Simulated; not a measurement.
**NbMo3S8: a closer look at a trial structure**

The task, for NbMo3S8: compute bands, density of states and charges, tighten the relaxation, test it by its phonons and see how the gap depends on the functional.

Method: DFT PBE, scalar-relativistic, plane waves, PAW, unless a step names another level.

1 further run of the same task is left out (it didn't finish).

## 1. Starting point

It takes space group Cm (No. 8, monoclinic). The conventional cell has a = 11.420 Å, b = 6.593 Å, c = 7.763 Å, α = 90.00°, β = 119.70°, γ = 90.00°. Around Nb (site symmetry m) lie 6 S at 2.41 to 2.53 Å. Mo (site symmetry 1) has 6 S at 2.38 to 2.53 Å as nearest neighbours. Mo (site symmetry m) is surrounded by 6 S at 2.38 to 2.53 Å. S (site symmetry m) has 2 Mo at 2.39 Å and 1 Nb at 2.53 Å as nearest neighbours. S (site symmetry 1) is surrounded by 2 Mo at 2.39 Å and 1 Nb at 2.53 Å. S (site symmetry m) is surrounded by 3 Mo at 2.53 Å. Around S (site symmetry m) lie 1 Nb at 2.41 Å and 2 Mo at 2.51 Å. S (site symmetry 1) is surrounded by 1 Nb at 2.41 Å and 2 Mo at 2.51 Å. Only part of the 9 independent sites is listed.

Cell or atoms stand a little off a more symmetric structure (R3m at a tolerance of 0.3 Å), so results at this geometry aren't those of that ideal crystal.

As a file:

```
Nb Mo S
1.0
     5.70992   -3.29670    0.00050
     5.70992    3.29670    0.00050
    -3.84731    0.00000    6.74243
Nb Mo S
1 3 8
Direct
  0.50186 0.50186 0.50564
  0.02512 0.44863 0.49902
  0.02512 0.02512 0.49906
  0.44863 0.02512 0.49902
  0.25190 0.25190 0.26083
  0.75436 0.25191 0.26088
  0.25191 0.75436 0.26088
  0.77013 0.77013 0.31255
  0.74359 0.74359 0.71455
  0.22950 0.74358 0.71456
  0.74358 0.22950 0.71456
  0.25367 0.25367 0.75841
```

The cell was relaxed beforehand at this level, from a generated guess; it needn't be the stable form of this composition. At a tolerance of 0.05 Å it has space group Cm (No. 8); it has 21.15 Å³/atom, an uncorrected energy of -0.79 eV/atom over the elements.

## 2. Bands, states and charges

input.yaml

```yaml
crystal:
  lattice:
    - [5.7099219431, -3.2966953009, 0.0005026469]
    - [5.7099219431, 3.2966953009, 0.0005026469]
    - [-3.8473118985, 0.0, 6.7424321354]
  atoms:
    - { symbol: Nb, position: [0.5018572745, 0.5018572745, 0.5056435696] }
    - { symbol: Mo, position: [0.0251185333, 0.4486318196, 0.4990229265] }
    - { symbol: Mo, position: [0.0251150043, 0.0251150043, 0.4990559838] }
    - { symbol: Mo, position: [0.4486318196, 0.0251185333, 0.4990229265] }
    - { symbol: S, position: [0.2518958404, 0.2518958404, 0.2608349869] }
    - { symbol: S, position: [0.7543565224, 0.251910039, 0.2608809301] }
    - { symbol: S, position: [0.251910039, 0.7543565224, 0.2608809301] }
    - { symbol: S, position: [0.7701322236, 0.7701322236, 0.312546361] }
    - { symbol: S, position: [0.7435944218, 0.7435944218, 0.714552904] }
    - { symbol: S, position: [0.2295026756, 0.7435827878, 0.7145567664] }
    - { symbol: S, position: [0.7435827878, 0.2295026756, 0.7145567664] }
    - { symbol: S, position: [0.2536682469, 0.2536682469, 0.7584135017] }
basis:
  ecutwfc: 420
kpoints:
  mp_grid: { grid: [8, 8, 6] }
  band_path:
    path:
      - [[0.0, 0.0, 0.0], [-0.36046011, 0.36046011, 0.0]]
      - [[-0.63953989, -0.36046011, 0.0], [-0.5, -0.5, 0.0], [0.0, 0.0, 0.0], [-0.5, -0.5, 0.5], [-0.72006124, -0.27993876, 0.5]]
      - [[-0.27993876, 0.27993876, 0.5], [0.0, 0.0, 0.5], [0.0, 0.0, 0.0]]
      - [[-0.5, 0.0, 0.5], [0.0, 0.0, 0.0], [-0.5, 0.0, 0.0]]
    npoints: 10
hamiltonian:
  xc: pbe
scf:
  occupations: { method: gaussian, width: 0.1 }
  n_extra_bands: 30
output:
  forces: true
  stress: true
  eigenvalues: true
  populations: true
  dos: { projected: true, de: 0.02, nscf_kmesh: { grid: [10, 10, 8] } }
  bader: false
  write_density: true
  write_potential: true
  elf: true
  volumetric_format: npy
```

Run with:

```console
dft run input.yaml --threads 4 --pin off --max-ram 8192MiB --backend cpu --events-out ev --progress --plain --runs-dir out
```

Log:

```text
Warning: RAYON_NUM_THREADS=4 ignored (pool sized by the plan → 4); use --threads N
scf.n_extra_bands = 30 over 52 filled bands (N_el = 103.0): the run solves 82 bands
Engine: dft, aarch64-unknown-linux-gnu
Pseudopotentials: kind: paw
Pseudopotential: Nb, paw, valence charge 13, recommended cutoff 420 eV (normal), Nb.paw
Pseudopotential: Mo, paw, valence charge 14, recommended cutoff 420 eV (normal), Mo.paw
Pseudopotential: S, paw, valence charge 6, recommended cutoff 420 eV (normal), S.paw
Functional definition: PBE
  parameter kappa = 0.804
  parameter beta = 0.06672455060314922
  exchange = pbe_x(kappa = kappa, mu = beta*pi^2/3)
  correlation = pbe_c(beta = beta)
Crystal: 12 atoms, lattice volume = 253.850 Å³
Basis set: ecut = 420 eV, 4899 PW (Γ), exchange–correlation on 90×90×108 points (8 copies of the dense FFT grid, shifted against one another)
Bands: 82, of which v1, the nominal top of the filled ones, is band 52 counted from 1 (51 counted from 0)
Symmetry: 2 space group operations
Space group: Cm (ITA 8), of the structure as read, at distance tolerance 6.3e-5 Å
k-points: 114 of 384 (time reversal used)
Non-local potential: Nb, projectors of the file, l = 0: 3, l = 1: 2, l = 2: 2, l = 3: 1
Non-local potential: Mo, projectors of the file, l = 0: 3, l = 1: 2, l = 2: 2, l = 3: 1
Non-local potential: S, projectors of the file, l = 0: 2, l = 1: 2, l = 2: 2
PAW form: soft (Blöchl's): semilocal exchange-correlation on the pseudo side does not see the compensation charge
PAW one-centre angular grid: Nb, 590 points (default); XC on 64 Gauss nodes
PAW one-centre angular grid: Mo, 590 points (default); XC on 64 Gauss nodes
PAW one-centre angular grid: S, 110 points (default); XC on 64 Gauss nodes
Initial density: superposition of atomic densities (neutral atoms: chi_scale 0, normalization atom), corrected by the library's trained network
Initial wavefunctions: pseudopotential atomic-orbital guess
Functional: x = pbe(κ = 0.804, μ = 0.2195149727645171), c = pbe(β = 0.06672455060314922)
SCF iter   1: F=—  HF=-26646.328968 eV  |F-HF|=—  |Δ(HF+E_count)|=         —  Δρ=6.29e-3  dr2=1.86e-1  ethr=1.77e-3  ⟨swp⟩=6.3  Hψ=40946  notcnv=0  defer=1040
preconditioner: auto → LDOS  [metal: Δε(μ)=0.012 eV  Ē_g=10.350 eV  σ=0.100 eV  W_gap=0.06  n_scr=58 (ndim 8)  ℏωp=19.6 eV  f_vac=0.109  D(μ)=4.35/eV (n_scr^D=20)  β→1.0]
SCF iter   2: F=—  HF=-26646.333719 eV  |F-HF|=—  |Δ(HF+E_count)|=   4.75e-3  Δρ=5.10e-3  dr2=1.68e-1  ethr=1.81e-4  ⟨swp⟩=2.0  Hψ=14629  notcnv=0  defer=2545
SCF iter   3: F=—  HF=-26646.303223 eV  |F-HF|=—  |Δ(HF+E_count)|=   3.05e-2  Δρ=8.41e-4  dr2=3.09e-3  ethr=1.63e-4  ⟨swp⟩=2.0  Hψ=9811  notcnv=0  defer=2545
SCF iter   4: F=—  HF=-26646.303010 eV  |F-HF|=—  |Δ(HF+E_count)|=   2.12e-4  Δρ=2.40e-4  dr2=2.43e-4  ethr=3.00e-6  ⟨swp⟩=2.0  Hψ=11027  notcnv=0  defer=2545
SCF iter   5: F=—  HF=-26646.302998 eV  |F-HF|=—  |Δ(HF+E_count)|=   1.27e-5  Δρ=6.51e-5  dr2=1.68e-5  ethr=2.36e-7  ⟨swp⟩=2.0  Hψ=11638  notcnv=0  defer=2545
SCF iter   6: F=—  HF=-26646.303163 eV  |F-HF|=—  |Δ(HF+E_count)|=   1.66e-4  Δρ=1.99e-5  dr2=1.24e-6  ethr=1.64e-8  ⟨swp⟩=2.0  Hψ=12481  notcnv=0  defer=1565
SCF iter   7: F=—  HF=-26646.303164 eV  |F-HF|=—  |Δ(HF+E_count)|=   4.78e-7  Δρ=6.68e-6  dr2=1.24e-7  ethr=1.20e-9  ⟨swp⟩=2.0  Hψ=9826  notcnv=0  defer=1565
SCF iter   8: F=-26646.303164 eV  HF=-26646.303164 eV  |F-HF|=5.28e-9  |Δ(HF+E_count)|=   8.46e-8  Δρ=1.87e-6  dr2=8.36e-9  ethr=9.71e-11  ⟨swp⟩=19.2  Hψ=77174  notcnv=0
SCF 1 converged in 8 iterations: F = -26646.303164 eV  dr2 = 8.36e-9
NSCF: frozen V_eff on 94 k-points
NSCF: frozen V_eff on 227 k-points
SCF converged after 8 iterations
Free energy (F): -26646.303164 eV
Harris-Foulkes:  -26646.303164 eV  (|F-HF|=5.28e-9)
Internal energy: -26646.281261 eV  (E = F + TS)
E sigma→0 (E₀):  -26646.292213 eV
Entropy (-TS):   -0.021903 eV (-1.825 meV/atom)
Fermi energy:    7.945223 eV
--- Per-component energies (eV) ---
  E_band       = -843.529197
  E_kinetic    = 2567.885278
  E_local      = -9447.568108  (includes V_loc(G=0)·N_el)
  E_nonlocal   = 772.442192
  E_hartree    = 3718.998974
  E_xc         = -1501.844279
  E_vxc        = -1598.043509  (∫ρ·V_xc dr)
  E_paw        = -17477.666307  (= ΣΔE_a)
  E_vpaw       = -576.242750  (= ΣTr[D̂ρ^β])
  E_aug_tail   = 0.000147  (compensation charges beyond the density's cutoff)
  E_ewald      = -5278.529160
  E_smearing   = -0.021903  (= −TS)
  E_closure    = 0.000000  (closes the sum)
  Σ components = -26646.303164   (vs F -26646.303164, Δ=0.00e0)
--- Forces (eV/Å), atoms counted from 1 ---
  atom   1  Nb    -0.00071597    -0.00000000    -0.00167474
  atom   2  Mo     0.00062433     0.00043842     0.00048430
  atom   3  Mo    -0.00024453    -0.00000000    -0.00115454
  atom   4  Mo     0.00062433    -0.00043842     0.00048430
  atom   5  S      0.00032860     0.00000000     0.00120631
  atom   6  S      0.00050135    -0.00120497     0.00074093
  atom   7  S      0.00050135     0.00120497     0.00074093
  atom   8  S      0.00028136     0.00000000    -0.00127727
  atom   9  S      0.00046540    -0.00000000    -0.00030504
  atom  10  S     -0.00089899     0.00034443    -0.00022684
  atom  11  S     -0.00089899    -0.00034443    -0.00022684
  atom  12  S     -0.00056783    -0.00000000     0.00124125
  max |Σ_I F_I| component: 3.27e-5 eV/Å
--- Stress (GPa, compression-positive) ---
       -0.003452       0.000000       0.002654
        0.000000      -0.005216      -0.000000
        0.002654      -0.000000       0.001247
  P = ⅓ Tr σ = -0.0025 GPa (-0.025 kbar)
--- Band table (eV; the first three rows and the last of 114) ---
  k-point 0: bands = ["-53.1586", "-53.0900", "-53.0899", "-47.6179", "-27.5400", "-27.4588", "-27.4588", "-27.2003", "-27.1856", "-27.1738", "-27.1737", "-26.9196", "-26.9196", "-23.7524", "-23.7524", "-23.6332", "-5.9619", "-4.7753", "-4.6534", "-4.6521", "-4.3147", "-4.0127", "-4.0112", "-3.5654", "1.9359", "2.1094", "2.1100", "2.5097", "3.5657", "3.6498", "3.6524", "4.1393", "4.1421", "4.1598", "4.5666", "4.5671", "4.6753", "5.0202", "5.0208", "5.6431", "5.6516", "5.6964", "6.3232", "6.4025", "6.4043", "6.4082", "7.0061", "7.0102", "7.4574", "7.7324", "7.8914", "7.8916", "8.0601", "8.0606", "10.0229", "10.0235", "10.1681", "10.2365", "10.5262", "10.5290", "11.5628", "11.5648", "11.8166", "11.8170", "11.8507", "11.8827", "13.1440", "13.1508", "13.7497", "13.8439", "13.8521", "13.9063", "14.1119", "14.1145", "14.3166", "15.2722", "16.2652", "16.2777", "16.6657", "16.9437", "17.2751", "17.2894"]
  k-point 1: bands = ["-53.1586", "-53.0900", "-53.0899", "-47.6179", "-27.5400", "-27.4588", "-27.4588", "-27.2003", "-27.1856", "-27.1738", "-27.1737", "-26.9196", "-26.9196", "-23.7524", "-23.7524", "-23.6332", "-5.9440", "-4.8065", "-4.6592", "-4.6584", "-4.3138", "-4.0048", "-4.0041", "-3.5628", "1.9527", "2.1257", "2.1260", "2.5931", "3.5356", "3.6404", "3.6421", "4.1067", "4.1077", "4.1403", "4.5646", "4.5651", "4.6700", "5.0101", "5.0102", "5.6607", "5.6642", "5.7018", "6.1437", "6.4166", "6.4175", "6.4198", "7.0199", "7.0218", "7.3978", "7.8885", "7.8887", "7.9243", "8.0567", "8.0570", "10.0221", "10.0225", "10.1539", "10.2420", "10.5602", "10.5619", "11.5436", "11.5447", "11.6799", "11.8006", "11.8007", "11.8504", "12.9902", "12.9906", "13.9023", "14.0331", "14.0431", "14.1057", "14.2854", "14.2957", "14.5242", "15.3020", "16.2176", "16.2308", "16.6031", "16.9130", "17.2164", "17.2337"]
  k-point 2: bands = ["-53.1586", "-53.0900", "-53.0899", "-47.6179", "-27.5400", "-27.4588", "-27.4588", "-27.2003", "-27.1856", "-27.1738", "-27.1737", "-26.9196", "-26.9196", "-23.7524", "-23.7524", "-23.6332", "-5.9056", "-4.8705", "-4.6707", "-4.6704", "-4.3134", "-3.9903", "-3.9896", "-3.5574", "1.9843", "2.1586", "2.1590", "2.7903", "3.4792", "3.6334", "3.6344", "4.0253", "4.0281", "4.0734", "4.5598", "4.5603", "4.6594", "4.9834", "4.9835", "5.6584", "5.7018", "5.7071", "5.8893", "6.4422", "6.4432", "6.4434", "7.0429", "7.0448", "7.3611", "7.8820", "7.8828", "8.0502", "8.0502", "8.1766", "10.0214", "10.0216", "10.1276", "10.2536", "10.6243", "10.6254", "11.3900", "11.5009", "11.5014", "11.7706", "11.7718", "11.7858", "12.7844", "12.7865", "14.2206", "14.3669", "14.3783", "14.5504", "14.6879", "14.6898", "14.9660", "15.4883", "16.0904", "16.0923", "16.1769", "16.8191", "17.0597", "17.0635"]
  k-point 113: bands = ["-53.1576", "-53.0910", "-53.0900", "-47.6179", "-27.5210", "-27.4507", "-27.4429", "-27.1970", "-27.1948", "-27.1824", "-27.1746", "-26.9422", "-26.9231", "-23.7590", "-23.7545", "-23.6335", "-5.2328", "-5.1596", "-4.6650", "-4.5705", "-4.4805", "-4.2836", "-4.2139", "-3.6405", "2.7420", "3.0329", "3.0472", "3.2658", "3.2752", "3.3643", "3.5099", "3.8479", "4.0119", "4.1743", "4.2798", "4.4636", "4.7394", "4.8632", "5.0124", "5.0303", "5.2276", "5.2508", "5.8711", "5.8930", "6.3877", "6.4771", "6.7993", "6.8132", "7.2618", "7.3800", "7.4475", "7.7310", "8.7910", "9.0653", "9.3520", "9.3706", "10.1770", "10.2262", "10.4323", "10.5918", "10.7188", "10.9170", "11.4639", "11.5633", "11.6870", "12.0242", "12.1996", "12.7335", "15.0734", "15.3576", "15.5472", "15.5752", "15.7431", "15.7792", "15.7973", "16.1205", "16.4955", "16.7758", "16.8334", "17.4448", "17.5161", "17.5954"]
--- Löwdin populations: 12 sites ---
  site symbol       q [e]
     0     Nb     12.5365
     1     Mo     13.5870
     2     Mo     13.5870
     3     Mo     13.5870
     4      S      6.0761
     5      S      6.0759
     6      S      6.0759
     7      S      6.2963
     8      S      6.1285
     9      S      6.1282
    10      S      6.1282
    11      S      6.0641
  spilling = 0.007080 (of n_electrons = 103.000000)
```

Run time: 5.1 min. Hardware: 4 threads of Arm Neoverse V1, shared host; peak memory 3.1 GiB.

Site by site:

```
atom  Löwdin electrons
 Nb1             12.54
 Mo2             13.59
 Mo3             13.59
 Mo4             13.59
  S5              6.08
  S6              6.08
  S7              6.08
  S8              6.30
  S9              6.13
 S10              6.13
 S11              6.13
 S12              6.06
```

The Löwdin counts miss 0.73 of the 103 electrons, which the atomic orbitals do not span, so they are no charges.

bands.tsv at the labelled points (eV, zero at the Fermi level; the bands nearest the Fermi level):

| point | band 49 | band 50 | band 51 | band 52 | band 53 | band 54 | band 55 | band 56 |
| --- | --- | --- | --- | --- | --- | --- | --- | --- |
| Γ | -0.49 | -0.21 | -0.05 | -0.05 | 0.12 | 0.12 | 2.08 | 2.08 |
| C | -0.72 | -0.53 | -0.46 | 0.22 | 0.48 | 1.11 | 1.57 | 1.82 |
| C2 | -0.72 | -0.53 | -0.46 | 0.22 | 0.48 | 1.11 | 1.57 | 1.82 |
| Y2 | -0.78 | -0.49 | -0.40 | -0.35 | 1.09 | 1.09 | 1.53 | 1.62 |
| Γ | -0.49 | -0.21 | -0.05 | -0.05 | 0.12 | 0.12 | 2.08 | 2.08 |
| M2 | -0.68 | -0.56 | -0.50 | -0.21 | 0.85 | 1.12 | 1.41 | 1.43 |
| D | -0.72 | -0.53 | -0.45 | 0.24 | 0.44 | 1.19 | 1.51 | 1.86 |
| D2 | -0.72 | -0.53 | -0.45 | 0.24 | 0.44 | 1.19 | 1.51 | 1.86 |
| A | -0.59 | -0.07 | -0.07 | 0.10 | 0.10 | 0.33 | 2.08 | 2.08 |
| Γ | -0.49 | -0.21 | -0.05 | -0.05 | 0.12 | 0.12 | 2.08 | 2.08 |
| L2 | -0.78 | -0.50 | -0.40 | -0.36 | 1.09 | 1.09 | 1.53 | 1.62 |
| Γ | -0.49 | -0.21 | -0.05 | -0.05 | 0.12 | 0.12 | 2.08 | 2.08 |
| V2 | -0.69 | -0.56 | -0.49 | -0.21 | 0.85 | 1.12 | 1.41 | 1.43 |

Counts of states by energy window (eV from the Fermi level), total and by projection:

| from | to | total | Nb 4d | Mo 4d | S 3p |
| --- | --- | --- | --- | --- | --- |
| -6 | -5 | 5.09 | 0.40 | 1.23 | 2.96 |
| -5 | -4 | 9.98 | 0.70 | 2.33 | 6.25 |
| -4 | -3 | 13.65 | 1.21 | 3.26 | 8.23 |
| -3 | -2 | 9.40 | 0.41 | 1.99 | 6.52 |
| -2 | -1 | 7.80 | 0.38 | 1.53 | 5.56 |
| -1 | 0 | 9.04 | 0.48 | 3.74 | 4.51 |
| 0 | 1 | 3.96 | 0.58 | 1.82 | 1.44 |
| 1 | 2 | 4.72 | 1.81 | 1.55 | 1.22 |
| 2 | 3 | 10.99 | 1.27 | 6.01 | 3.08 |
| 3 | 4 | 8.18 | 0.90 | 2.98 | 3.43 |
| 4 | 5 | 4.68 | 0.83 | 1.25 | 1.85 |
| 5 | 6 | 0.54 | 0.15 | 0.07 | 0.18 |

A further 48 or so states lie below the table's range.

Axes a, b and c in the maps are those of this run's conventional cell (a, b, c = 11.420, 6.593, 7.763 Å).

Density in a lattice plane of the grid's cell (edges 11.42 and 7.76 Å, at 0.000 of the third edge), which holds Nb and Mo and S.

Values in e/Å³, 8 rows by 12 columns:
```
0.02 0.03 0.05 0.62 0.63 0.05 0.02 0.02 0.03 0.24 0.29 0.03
0.12 0.11 0.62 0.19 0.56 0.05 0.11 0.10 0.49 0.62 0.58 0.05
0.37 1.28 0.68 0.66 0.17 0.13 0.87 0.86 0.97 0.92 0.12 0.10
6.51 3.12 0.31 0.37 0.20 0.76 4.32 0.75 0.18 0.17 0.23 0.31
1.37 0.21 0.22 0.81 0.75 0.64 0.64 0.10 0.13 1.02 1.12 0.43
0.14 0.07 0.58 0.24 0.58 0.10 0.12 0.05 0.41 1.06 0.45 0.10
0.03 0.04 0.44 0.43 0.04 0.03 0.03 0.02 0.15 0.15 0.03 0.03
0.01 0.02 0.03 0.03 0.05 0.02 0.01 0.01 0.01 0.01 0.02 0.01
```
Columns run along the first of these edges and rows up along the second, over one cell in 12 and 8 even steps from the bottom left corner. Atoms in the plane (fractional): Nb at (0.50, 0.51), Mo at (0.03, 0.50), S at (0.25, 0.26), S at (0.77, 0.31), S at (0.74, 0.71), S at (0.25, 0.76).

ELF in the same plane.

Ten even steps from ' ' (0.00) to '@' (0.94):
```
          ::##@@@@##::              ==####++    
        --%%@@@@@@##..          ..##@@@@@@##    
      ::%%%%::==%%==      ......##@@%%%%@@==    
......++@@++::##**..  ........++@@==  ####..  ..
..::----######**--......::--::++%%++**##--    ..
**####::--======::....==####++--####++::    ....
**==##::==--==----..--##  ##--::--::..--====::**
##**::--==--==****::++%%##==      --##%%%%%%::**
--....::--######%%++::::....    --%%++..%%%%..--
::..  ..####  ==@@++........  ..**##..==@@++....
..    ==%%**++@@##..  ..      --%%@@@@@@**..  ..
      ##@@@@@@%%::            ++@@@@@@**..      
    ..**%%%%++                --****--          
        ..    ..--..                            
```
Columns run along the first of these edges and rows up along the second, over one cell in 24 and 14 even steps from the bottom left corner. Atoms in the plane (fractional): Nb at (0.50, 0.51), Mo at (0.03, 0.50), S at (0.25, 0.26), S at (0.77, 0.31), S at (0.74, 0.71), S at (0.25, 0.76).

Both are smooth fields of the valence electrons: close to the nuclei they are not physical.

The highest ELF values outside the cores: 0.94 beside S, off the lines to its neighbours, 0.9 Å from S; 0.88 in the shell around S, 0.8 Å from S; 0.87 on the S–Mo line, 0.8 Å from S.

(Continued in part 2 of 4.)
